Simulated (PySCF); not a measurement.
# C3H5BF2: NMR shifts and spin-spin couplings at several levels of theory

How much do the NMR shifts and spin-spin couplings of C3H5BF2 (`FB(F)C1CC1`) depend on the level of theory, and what does each level cost?

The runs use PySCF 2.14.0, with density-fitted response routines of our own; the level of theory stands in each step. All values are computed, except where a source is named. Atoms are numbered from 0 throughout.

## (1) The starting structure

11 atoms, charge 0, multiplicity 1; geometry from: GFN2-xTB. The atoms were then displaced at random by about 0.01 Å, so the start is not that level's minimum.

Bonds of the start (Å): F0–B1 1.35, B1–F2 1.32, B1–C3 1.51, C3–C4 1.53, C4–C5 1.47, C5–C3 1.55, C3–H6 1.09, C4–H7 1.09, C4–H8 1.11, C5–H9 1.08, C5–H10 1.07.

## (2) Relaxing the molecule at PBE0-D3(BJ)/def2-SVP

What the job is given:

```
{"job": {"xc": "PBE0", "basis": "def2-SVP", "d3": "d3bj", "grid": 1, "shake": 0.01, "kind": "geom"}, "charge": 0, "multiplicity": 1}
F      2.323820    -1.421850     0.770930
B      1.460620    -0.688830     0.030950
F      1.917270    -0.373580    -1.170090
C      0.096800    -0.256180     0.520830
C     -0.525180     1.068850     0.078020
C     -1.095090    -0.170870    -0.464070
H     -0.199150    -0.575830     1.524780
H      0.095110     1.698010    -0.565260
H     -1.086970     1.632760     0.844770
H     -2.059270    -0.512100    -0.104790
H     -0.889850    -0.426220    -1.481730
```

Started as:

```console
OMP_NUM_THREADS=1 python probes_run.py task.json out
```

One launch serves the whole session: the jobs run in the order shown.

Standard output:

```text
step   0  E = -341.35391848  max force = 0.028864
step   1  E = -341.35544511  max force = 0.011957
step   2  E = -341.35614416  max force = 0.005207
step   3  E = -341.35632341  max force = 0.001418
step   4  E = -341.35635540  max force = 0.001323
step   5  E = -341.35639724  max force = 0.000818
step   6  E = -341.35641940  max force = 0.000795
step   7  E = -341.35643231  max force = 0.001178
step   8  E = -341.35638777  max force = 0.001855
step   9  E = -341.35646540  max force = 0.001273
step  10  E = -341.35649862  max force = 0.000618
step  11  E = -341.35646748  max force = 0.003166
step  12  E = -341.35655988  max force = 0.001887
step  13  E = -341.35659400  max force = 0.000727
step  14  E = -341.35661016  max force = 0.000538
step  15  E = -341.35661367  max force = 0.000589
step  16  E = -341.35662108  max force = 0.000261
optimisation converged
```

Wall time 75 s (1 thread of Arm Neoverse V1, shared host); peak memory 0.46 GiB.

Relaxation path: (the energy doesn't fall at every step)

```tsv
step	energy from step 0 (eV)	largest force component (eV/Å)
0	0.0000	1.4842
1	-0.0415	0.6149
2	-0.0606	0.2678
3	-0.0654	0.0729
4	-0.0663	0.0680
5	-0.0675	0.0421
6	-0.0681	0.0409
7	-0.0684	0.0606
8	-0.0672	0.0954
9	-0.0693	0.0655
10	-0.0702	0.0318
11	-0.0694	0.1628
12	-0.0719	0.0970
13	-0.0728	0.0374
14	-0.0732	0.0277
15	-0.0733	0.0303
16	-0.0735	0.0134
```

Distances of close pairs at the start and the end, largest changes first:

```tsv
bond	before (Å)	after (Å)	change (Å)
F0–B1	1.353	1.321	-0.031
C3–C5	1.549	1.519	-0.029
B1–C3	1.512	1.537	+0.025
C5–H10	1.069	1.093	+0.024
C4–H8	1.105	1.093	-0.013
C4–C5	1.468	1.480	+0.012
C5–H9	1.084	1.093	+0.009
C3–C4	1.529	1.521	-0.008
```

The end geometry stands in the next job.

```tsv
at the end point	value
point group (found at 0.08 Å tolerance)	Cs
rotational constants (GHz, main isotopes)	6.955, 2.481, 2.130
dipole moment (D)	1.96
```

## (3) Shielding tensors: PBE0/6-31G*

What the job is given:

```
{"job": {"kind": "nmr", "xc": "PBE0", "basis": "6-31G*", "pop": true}, "charge": 0, "multiplicity": 1}
F      1.727290    -2.156049     0.411206
B      1.127856    -1.128069    -0.163475
F      1.565440    -0.789858    -1.368697
C     -0.013078    -0.346563     0.508348
C     -0.094675     1.149473     0.245330
C     -1.088268     0.250571    -0.383527
H     -0.333992    -0.681271     1.498723
H      0.677911     1.592296    -0.389033
H     -0.410159     1.778591     1.081122
H     -2.109178     0.242235     0.006001
H     -1.011827     0.065101    -1.458276
```

Method: GIAO PBE0/6-31G* NMR shielding, non-relativistic, gas phase.

Standard output:

```text
coarse grid: 9616 points
cycle   1  E = -341.5410126691  dE =  7.544e-01  |g| = 6.536e-01  |ddm| = 3.055e+00
cycle   2  E = -341.4994982682  dE =  4.151e-02  |g| = 8.490e-01  |ddm| = 9.676e-01
cycle   3  E = -341.6169116344  dE = -1.174e-01  |g| = 5.076e-02  |ddm| = 5.385e-01
cycle   4  E = -341.6173974609  dE = -4.858e-04  |g| = 2.369e-02  |ddm| = 6.450e-02
cycle   5  E = -341.6175308382  dE = -1.334e-04  |g| = 3.107e-03  |ddm| = 2.205e-02
cycle   6  E = -341.6175331367  dE = -2.298e-06  |g| = 6.148e-04  |ddm| = 3.774e-03
final grid: 94904 points
cycle   7  E = -341.5949395516  dE = -3.104e-05  |g| = 6.504e-03  |ddm| = 1.995e-02
cycle   8  E = -341.5949352384  dE =  4.313e-06  |g| = 7.809e-03  |ddm| = 1.310e-02
cycle   9  E = -341.5949510076  dE = -1.577e-05  |g| = 4.248e-04  |ddm| = 7.067e-03
cycle  10  E = -341.5949510333  dE = -2.564e-08  |g| = 1.814e-04  |ddm| = 4.094e-04
cycle  11  E = -341.5949510382  dE = -4.962e-09  |g| = 3.290e-05  |ddm| = 1.251e-04
cycle  12  E = -341.5949510384  dE = -2.013e-10  |g| = 9.714e-06  |ddm| = 3.142e-05
converged SCF energy = -341.5949510384

GIAO shielding tensors (ppm)
atom      isotropic    diamagn.    paramagn.     s11        s22        s33       span
  0 F      262.826     466.361    -203.535     86.348    314.654    387.475    301.127
  1 B       87.181     197.588    -110.407     57.725     94.112    109.705     51.980
  2 F      285.123     470.408    -185.286    125.316    326.486    403.566    278.250
  3 C      198.935     253.112     -54.178    163.468    192.067    241.269     77.801
  4 C      186.247     252.547     -66.300    161.715    182.866    214.160     52.445
  5 C      186.283     252.562     -66.279    161.996    182.862    213.991     51.995
  6 H       32.134      30.893       1.241     25.276     28.862     42.265     16.989
  7 H       31.175      30.931       0.244     25.321     28.623     39.581     14.260
  8 H       31.117      30.171       0.947     25.565     26.931     40.857     15.292
  9 H       31.116      30.166       0.950     25.564     26.935     40.850     15.286
 10 H       31.160      30.925       0.234     25.303     28.602     39.574     14.271
```

It took 7.7 s on 1 thread of Arm Neoverse V1, shared host; peak memory 0.53 GiB.

Shifts follow as δ = σ(reference) − σ, with reference shieldings (ppm) from runs at the same level and on the same kind of geometry: 1H TMS 31.96, 13C TMS 194.1, 19F CFCl3 198.9, 11B BF3·OEt2 112.3. The references are single molecules in the gas phase, so shifts against H2O, NH3, PH3, H3PO4 or CFCl3 are not on the usual liquid scales and can be off by tens of ppm. Atoms listed in one row are averaged.

```tsv
atoms	environment	σ (ppm)	δ (ppm)
C4, C5	three-membered-ring carbon	186.3	7.9
C3	three-membered-ring carbon	198.9	-4.8
H8, H9	hydrogen on a three-membered-ring carbon	31.12	0.85
H7, H10	hydrogen on a three-membered-ring carbon	31.17	0.80
H6	hydrogen on a three-membered-ring carbon	32.13	-0.17
F0, F2	fluorine bonded to B	274.0	-75.1
B1	boron bonded to C, 2 F	87.2	25.1
```

The run also stored atomic charges by several schemes (e):

```tsv
atoms	Mulliken	IAO	Hirshfeld	ESP fit
F0, F2	-0.27	-0.32	-0.13	-0.23
B1	0.67	0.73	0.28	0.56
C3	-0.37	-0.34	-0.12	-0.27
C4, C5	-0.37	-0.26	-0.07	-0.31
```

Mayer bond orders: F0–B1 1.16, B1–F2 1.14, B1–C3 1.00, C3–C4 0.91, C4–C5 0.98, C5–C3 0.92.

Ring of atoms C3, C4, C5: NICS(0) -45.5, NICS(1) -8.7, NICS(1)zz -25.6 ppm (means of both faces). The ring holds saturated atoms, so no π current runs round it: these values come from its σ bonds, any local π bonds and neighbouring rings, and say nothing of aromaticity.

In rings of three or four atoms NICS is ruled by the nearby σ bonds, so it says little on aromaticity.

## (4) Shielding tensors: PBE0/6-311+G(2d,p)

Same as in step 3 but for these lines:

```diff
@@ -1,2 +1,2 @@
-{"job": {"kind": "nmr", "xc": "PBE0", "basis": "6-31G*", "pop": true}, "charge": 0, "multiplicity": 1}
+{"job": {"kind": "nmr", "xc": "PBE0", "basis": "6-311+G(2d,p)", "pop": true}, "charge": 0, "multiplicity": 1}
 F      1.727290    -2.156049     0.411206
```

Level: GIAO PBE0/6-311+G(2d,p) NMR shielding, non-relativistic, gas phase.

Standard output:

```text
coarse grid: 9616 points
cycle   1  E = -341.6370852988  dE =  7.602e-01  |g| = 6.455e-01  |ddm| = 3.061e+00
cycle   2  E = -341.5857394685  dE =  5.135e-02  |g| = 9.030e-01  |ddm| = 1.145e+00
cycle   3  E = -341.7077189825  dE = -1.220e-01  |g| = 4.917e-02  |ddm| = 6.234e-01
cycle   4  E = -341.7080550842  dE = -3.361e-04  |g| = 3.127e-02  |ddm| = 8.974e-02
cycle   5  E = -341.7082754726  dE = -2.204e-04  |g| = 3.630e-03  |ddm| = 3.232e-02
cycle   6  E = -341.7082782375  dE = -2.765e-06  |g| = 5.295e-04  |ddm| = 4.217e-03
final grid: 94904 points
cycle   7  E = -341.7101557843  dE = -7.302e-05  |g| = 7.291e-03  |ddm| = 6.526e-02
cycle   8  E = -341.7101509004  dE =  4.884e-06  |g| = 8.621e-03  |ddm| = 1.562e-02
cycle   9  E = -341.7101671661  dE = -1.627e-05  |g| = 4.274e-04  |ddm| = 8.104e-03
cycle  10  E = -341.7101671991  dE = -3.297e-08  |g| = 1.843e-04  |ddm| = 7.159e-04
cycle  11  E = -341.7101672064  dE = -7.311e-09  |g| = 6.177e-05  |ddm| = 2.427e-04
cycle  12  E = -341.7101672072  dE = -7.958e-10  |g| = 1.045e-05  |ddm| = 4.805e-05
converged SCF energy = -341.7101672072

GIAO shielding tensors (ppm)
atom      isotropic    diamagn.    paramagn.     s11        s22        s33       span
  0 F      256.738     467.837    -211.099     83.265    310.983    375.968    292.703
  1 B       74.236     197.221    -122.985     40.549     82.813     99.346     58.797
  2 F      278.782     476.569    -197.787    123.073    318.374    394.899    271.826
  3 C      192.282     242.803     -50.521    155.081    183.017    238.749     83.667
  4 C      179.791     247.278     -67.486    154.510    176.047    208.818     54.308
  5 C      179.853     247.309     -67.456    154.835    176.049    208.676     53.841
  6 H       31.633      31.102       0.531     24.866     28.277     41.757     16.892
  7 H       30.807      30.775       0.032     24.938     28.147     39.336     14.398
  8 H       30.766      30.604       0.162     25.142     26.465     40.692     15.550
  9 H       30.764      30.592       0.172     25.139     26.469     40.685     15.546
 10 H       30.790      30.795      -0.004     24.917     28.126     39.328     14.411
```

Wall time 19 s (1 thread of Arm Neoverse V1, shared host); peak memory 0.95 GiB.

This run: δ C4 6.6, C3 -5.8, F0 -93.0, B1 28.2, H8 0.74, H7 0.71 ppm (means over like atoms).

## (5) Nuclear shieldings: PBE0/def2-SVP

Same as in step 4 but for these lines:

```diff
@@ -1,2 +1,2 @@
-{"job": {"kind": "nmr", "xc": "PBE0", "basis": "6-311+G(2d,p)", "pop": true}, "charge": 0, "multiplicity": 1}
+{"job": {"kind": "nmr", "xc": "PBE0", "basis": "def2-SVP", "pop": true}, "charge": 0, "multiplicity": 1}
 F      1.727290    -2.156049     0.411206
```

Level: GIAO PBE0/def2-SVP NMR shielding, non-relativistic, gas phase.

Standard output:

```text
coarse grid: 9616 points
cycle   1  E = -341.2363958291  dE =  7.110e-01  |g| = 6.179e-01  |ddm| = 3.453e+00
cycle   2  E = -341.1950303061  dE =  4.137e-02  |g| = 8.195e-01  |ddm| = 1.026e+00
cycle   3  E = -341.3050448621  dE = -1.100e-01  |g| = 4.609e-02  |ddm| = 5.757e-01
cycle   4  E = -341.3054096769  dE = -3.648e-04  |g| = 2.440e-02  |ddm| = 6.400e-02
cycle   5  E = -341.3055536223  dE = -1.439e-04  |g| = 2.853e-03  |ddm| = 2.377e-02
cycle   6  E = -341.3055555184  dE = -1.896e-06  |g| = 4.368e-04  |ddm| = 3.774e-03
final grid: 94904 points
cycle   7  E = -341.3503157147  dE = -3.870e-05  |g| = 6.149e-03  |ddm| = 2.352e-02
cycle   8  E = -341.3503117751  dE =  3.940e-06  |g| = 7.343e-03  |ddm| = 1.206e-02
cycle   9  E = -341.3503257737  dE = -1.400e-05  |g| = 3.437e-04  |ddm| = 6.598e-03
cycle  10  E = -341.3503257914  dE = -1.767e-08  |g| = 1.746e-04  |ddm| = 5.093e-04
cycle  11  E = -341.3503257963  dE = -4.888e-09  |g| = 3.718e-05  |ddm| = 1.430e-04
cycle  12  E = -341.3503257965  dE = -2.417e-10  |g| = 1.006e-05  |ddm| = 3.808e-05
converged SCF energy = -341.3503257965

GIAO shielding tensors (ppm)
atom      isotropic    diamagn.    paramagn.     s11        s22        s33       span
  0 F      262.630     459.955    -197.326     85.353    311.633    390.903    305.550
  1 B       84.096     203.376    -119.280     51.909     93.016    107.363     55.454
  2 F      285.832     464.442    -178.610    123.403    326.139    407.954    284.551
  3 C      199.573     252.223     -52.650    162.760    193.654    242.306     79.545
  4 C      186.847     250.303     -63.456    161.139    185.068    214.334     53.195
  5 C      186.906     250.305     -63.398    161.444    185.084    214.191     52.747
  6 H       31.687      31.960      -0.273     24.808     28.298     41.956     17.149
  7 H       30.844      31.451      -0.608     24.877     28.288     39.366     14.489
  8 H       30.758      30.234       0.525     25.107     26.521     40.646     15.540
  9 H       30.756      30.219       0.537     25.106     26.523     40.640     15.534
 10 H       30.827      31.439      -0.612     24.857     28.267     39.356     14.499
```

It took 8.4 s on 1 thread of Arm Neoverse V1, shared host; peak memory 0.58 GiB.

Key values: δ C4 6.8, C3 -5.9, F0 -59.6, B1 26.6, H8 0.58, H7 0.51 ppm (means over like atoms).

## (6) Nuclear shieldings: PBE0/def2-TZVP

Same as in step 5 but for these lines:

```diff
@@ -1,2 +1,2 @@
-{"job": {"kind": "nmr", "xc": "PBE0", "basis": "def2-SVP", "pop": true}, "charge": 0, "multiplicity": 1}
+{"job": {"kind": "nmr", "xc": "PBE0", "basis": "def2-TZVP", "pop": true}, "charge": 0, "multiplicity": 1}
 F      1.727290    -2.156049     0.411206
```

Method: GIAO PBE0/def2-TZVP NMR shielding, non-relativistic, gas phase.

Standard output:

```text
coarse grid: 9616 points
cycle   1  E = -341.6762957299  dE =  7.533e-01  |g| = 6.519e-01  |ddm| = 2.498e+00
cycle   2  E = -341.6253548470  dE =  5.094e-02  |g| = 9.065e-01  |ddm| = 7.979e-01
cycle   3  E = -341.7477360836  dE = -1.224e-01  |g| = 4.826e-02  |ddm| = 4.479e-01
cycle   4  E = -341.7480505089  dE = -3.144e-04  |g| = 3.166e-02  |ddm| = 5.653e-02
cycle   5  E = -341.7482755847  dE = -2.251e-04  |g| = 3.617e-03  |ddm| = 2.286e-02
cycle   6  E = -341.7482783885  dE = -2.804e-06  |g| = 5.937e-04  |ddm| = 3.536e-03
final grid: 94904 points
cycle   7  E = -341.7437349754  dE = -1.215e-04  |g| = 7.649e-03  |ddm| = 6.110e-02
cycle   8  E = -341.7437292036  dE =  5.772e-06  |g| = 9.111e-03  |ddm| = 1.045e-02
cycle   9  E = -341.7437474288  dE = -1.823e-05  |g| = 4.088e-04  |ddm| = 5.677e-03
cycle  10  E = -341.7437474570  dE = -2.821e-08  |g| = 2.132e-04  |ddm| = 5.148e-04
cycle  11  E = -341.7437474672  dE = -1.019e-08  |g| = 6.198e-05  |ddm| = 1.987e-04
cycle  12  E = -341.7437474680  dE = -8.220e-10  |g| = 1.027e-05  |ddm| = 4.487e-05
converged SCF energy = -341.7437474680

GIAO shielding tensors (ppm)
atom      isotropic    diamagn.    paramagn.     s11        s22        s33       span
  0 F      252.992     462.501    -209.510     74.576    310.419    373.980    299.404
  1 B       74.772     198.515    -123.743     41.056     83.125    100.137     59.081
  2 F      276.009     465.285    -189.276    113.122    319.503    395.400    282.278
  3 C      193.171     246.546     -53.376    155.442    183.446    240.624     85.182
  4 C      180.062     246.638     -66.577    154.475    176.055    209.655     55.179
  5 C      180.121     246.636     -66.515    154.798    176.057    209.508     54.710
  6 H       31.583      31.111       0.473     24.842     28.155     41.752     16.910
  7 H       30.756      30.447       0.308     24.904     28.026     39.337     14.432
  8 H       30.706      29.816       0.890     25.120     26.353     40.644     15.524
  9 H       30.703      29.808       0.895     25.117     26.356     40.637     15.521
 10 H       30.740      30.439       0.300     24.885     28.005     39.329     14.445
```

Run time: 23 s. Hardware: 1 thread of Arm Neoverse V1, shared host; peak memory 0.97 GiB.

This run: δ C4 6.6, C3 -6.5, F0 -85.6, B1 27.8, H8 0.78, H7 0.73 ppm (means over like atoms).

## (7) NMR shieldings: PBE0/cc-pVDZ

Same as in step 6 but for these lines:

```diff
@@ -1,2 +1,2 @@
-{"job": {"kind": "nmr", "xc": "PBE0", "basis": "def2-TZVP", "pop": true}, "charge": 0, "multiplicity": 1}
+{"job": {"kind": "nmr", "xc": "PBE0", "basis": "cc-pVDZ", "pop": true}, "charge": 0, "multiplicity": 1}
 F      1.727290    -2.156049     0.411206
```

With the program's defaults for keys left out, this is: GIAO PBE0/cc-pVDZ NMR shielding, non-relativistic, gas phase.

Standard output:

```text
coarse grid: 9616 points
cycle   1  E = -341.5414973222  dE =  7.891e-01  |g| = 6.288e-01  |ddm| = 6.242e+00
cycle   2  E = -341.4982313562  dE =  4.327e-02  |g| = 8.350e-01  |ddm| = 1.910e+00
cycle   3  E = -341.6126392137  dE = -1.144e-01  |g| = 4.824e-02  |ddm| = 1.021e+00
cycle   4  E = -341.6130538904  dE = -4.147e-04  |g| = 2.456e-02  |ddm| = 1.119e-01
cycle   5  E = -341.6131991154  dE = -1.452e-04  |g| = 2.869e-03  |ddm| = 3.962e-02
cycle   6  E = -341.6132011244  dE = -2.009e-06  |g| = 5.470e-04  |ddm| = 5.060e-03
final grid: 94904 points
cycle   7  E = -341.6175997319  dE = -3.793e-05  |g| = 6.808e-03  |ddm| = 5.189e-02
cycle   8  E = -341.6175945433  dE =  5.189e-06  |g| = 8.198e-03  |ddm| = 2.485e-02
cycle   9  E = -341.6176121063  dE = -1.756e-05  |g| = 4.176e-04  |ddm| = 1.335e-02
cycle  10  E = -341.6176121332  dE = -2.692e-08  |g| = 1.879e-04  |ddm| = 7.682e-04
cycle  11  E = -341.6176121387  dE = -5.466e-09  |g| = 4.072e-05  |ddm| = 2.527e-04
cycle  12  E = -341.6176121390  dE = -3.035e-10  |g| = 1.053e-05  |ddm| = 7.903e-05
converged SCF energy = -341.6176121390

GIAO shielding tensors (ppm)
atom      isotropic    diamagn.    paramagn.     s11        s22        s33       span
  0 F      258.451     458.895    -200.445     77.597    311.486    386.270    308.673
  1 B       87.056     207.448    -120.392     53.961     98.424    108.783     54.822
  2 F      281.265     463.240    -181.974    117.561    323.294    402.941    285.380
  3 C      200.590     250.526     -49.936    164.758    193.439    243.574     78.815
  4 C      188.898     251.016     -62.119    163.731    186.569    216.393     52.662
  5 C      188.947     251.043     -62.097    164.039    186.567    216.234     52.195
  6 H       31.669      31.983      -0.314     24.894     28.320     41.793     16.900
  7 H       30.747      31.615      -0.868     24.831     28.195     39.216     14.385
  8 H       30.689      30.245       0.444     25.079     26.540     40.448     15.369
  9 H       30.687      30.235       0.453     25.078     26.543     40.442     15.364
 10 H       30.731      31.607      -0.877     24.810     28.174     39.209     14.399
```

It took 8.5 s on 1 thread of Arm Neoverse V1, shared host; peak memory 0.61 GiB.

Key values: δ C4 7.8, C3 -3.8, F0 -68.9, B1 26.8, H8 0.60, H7 0.55 ppm (means over like atoms).

## (8) Nuclear shieldings: PBE0/cc-pVTZ

Same as in step 7 but for these lines:

```diff
@@ -1,2 +1,2 @@
-{"job": {"kind": "nmr", "xc": "PBE0", "basis": "cc-pVDZ", "pop": true}, "charge": 0, "multiplicity": 1}
+{"job": {"kind": "nmr", "xc": "PBE0", "basis": "cc-pVTZ", "pop": true}, "charge": 0, "multiplicity": 1}
 F      1.727290    -2.156049     0.411206
```

Method: GIAO PBE0/cc-pVTZ NMR shielding, non-relativistic, gas phase.

Standard output:

```text
coarse grid: 9616 points
cycle   1  E = -341.6645012791  dE =  7.491e-01  |g| = 6.506e-01  |ddm| = 6.675e+00
cycle   2  E = -341.6160683523  dE =  4.843e-02  |g| = 9.031e-01  |ddm| = 1.757e+00
cycle   3  E = -341.7354202509  dE = -1.194e-01  |g| = 4.711e-02  |ddm| = 9.490e-01
cycle   4  E = -341.7357374660  dE = -3.172e-04  |g| = 3.074e-02  |ddm| = 1.177e-01
cycle   5  E = -341.7359462157  dE = -2.087e-04  |g| = 3.689e-03  |ddm| = 4.490e-02
cycle   6  E = -341.7359490957  dE = -2.880e-06  |g| = 6.442e-04  |ddm| = 5.234e-03
final grid: 94904 points
cycle   7  E = -341.7299974535  dE = -1.296e-04  |g| = 7.417e-03  |ddm| = 1.218e-01
cycle   8  E = -341.7299917991  dE =  5.654e-06  |g| = 8.770e-03  |ddm| = 2.522e-02
cycle   9  E = -341.7300098418  dE = -1.804e-05  |g| = 4.216e-04  |ddm| = 1.343e-02
cycle  10  E = -341.7300098734  dE = -3.159e-08  |g| = 2.113e-04  |ddm| = 8.373e-04
cycle  11  E = -341.7300098817  dE = -8.240e-09  |g| = 5.815e-05  |ddm| = 3.391e-04
cycle  12  E = -341.7300098823  dE = -6.605e-10  |g| = 6.391e-06  |ddm| = 8.269e-05
converged SCF energy = -341.7300098823

GIAO shielding tensors (ppm)
atom      isotropic    diamagn.    paramagn.     s11        s22        s33       span
  0 F      252.130     464.735    -212.605     74.566    310.897    370.927    296.360
  1 B       75.444     197.034    -121.591     42.724     83.240    100.367     57.643
  2 F      276.204     469.130    -192.925    114.480    321.703    392.430    277.950
  3 C      193.182     245.980     -52.799    156.227    183.702    239.616     83.389
  4 C      180.374     246.721     -66.347    155.193    176.243    209.687     54.494
  5 C      180.431     246.744     -66.314    155.510    176.242    209.540     54.030
  6 H       31.418      30.371       1.047     24.604     27.918     41.732     17.128
  7 H       30.577      30.437       0.140     24.654     27.798     39.278     14.624
  8 H       30.539      29.863       0.675     24.887     26.131     40.598     15.711
  9 H       30.536      29.864       0.672     24.884     26.134     40.591     15.707
 10 H       30.561      30.435       0.126     24.635     27.777     39.271     14.635
```

It took 28 s on 1 thread of Arm Neoverse V1, shared host; peak memory 0.93 GiB.

Key values: δ C4 6.9, C3 -5.9, F0 -81.6, B1 27.3, H8 0.75, H7 0.72 ppm (means over like atoms).

(Continued in part 2 of 2.)
